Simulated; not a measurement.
# C3H7BO, SMILES BC(=C)OC: vertical energies of changing the electron count

Program: the program's Python interface.

The cells in order, each with its output:

In [1]:
```python
import dft as az
from ase import Atoms
```

In [2]:
```python
SETTINGS = {
    "basis": "cc-pVDZ",
    "xc": "B3LYP",
}
```

In [3]:
```python
def total_energy(molecule, charge=0, unpaired=0):
    calc = molecule.calculation().basis(gaussian=SETTINGS["basis"]).functional(SETTINGS["xc"])
    if charge:
        calc = calc.charge(charge)
    if unpaired:
        calc = calc.spin("collinear", total=unpaired)
    return calc.run(threads=1, backend="cpu").report["free_energy_ev"]
```

In [4]:
```python
atoms = Atoms(["B", "C", "C", "O", "C", "H", "H", "H", "H", "H", "H", "H"], positions=[
    (-1.2018, 0.754, 0.3838),
    (-0.1353, -0.2956, 0.5932),
    (-0.1747, -1.0145, 1.6977),
    (0.9559, -0.5236, -0.3493),
    (1.0172, 0.1548, -1.5985),
    (-2.0878, 0.9884, 1.1868),
    (-1.2453, 1.4609, -0.6031),
    (-0.8608, -0.8578, 2.4674),
    (0.6222, -1.7516, 1.921),
    (1.9015, -0.2283, -2.1009),
    (0.1025, 0.0037, -2.187),
    (1.1834, 1.2545, -1.3769),
])
system = az.Crystal.molecule_from_ase(atoms)
```

In [5]:
```python
# total-energy differences at one geometry
parent = total_energy(system, 0, 0)
cation = total_energy(system, 1, 1)
print(f"E(N)   = {parent:.5f} eV")
print(f"E(N-1) = {cation:.5f} eV  (1 unpaired)")
print(f"vertical ionisation energy {cation - parent:.3f} eV")
```
```text
E(N)   = -5946.94905 eV
E(N-1) = -5937.89929 eV  (1 unpaired)
vertical ionisation energy 9.050 eV
```

At this unrelaxed geometry removing an electron costs 9.05 eV.

What to keep in mind:
- Total energies depend on the basis set; only differences at equal settings carry meaning.
- The geometry is a force-field or estimated start, not a minimum of this method, and the basis set is short of its limit. All parts are taken at fixed geometry, without zero-point energy. At an unrelaxed start these energies can be a whole eV from those at the minimum, and a small affinity can change sign.
- b3lyp holds the VWN-RPA fit, as in Gaussian; the form of ORCA and Turbomole is b3lyp5.
- Run time: 7.2 s on 1 thread of Intel(R) Xeon(R) Platinum 8488C (Sapphire Rapids), with other jobs on the host, peak memory 0.36 GiB.

(Lines on the test bed's own set-up are left out of the output.)
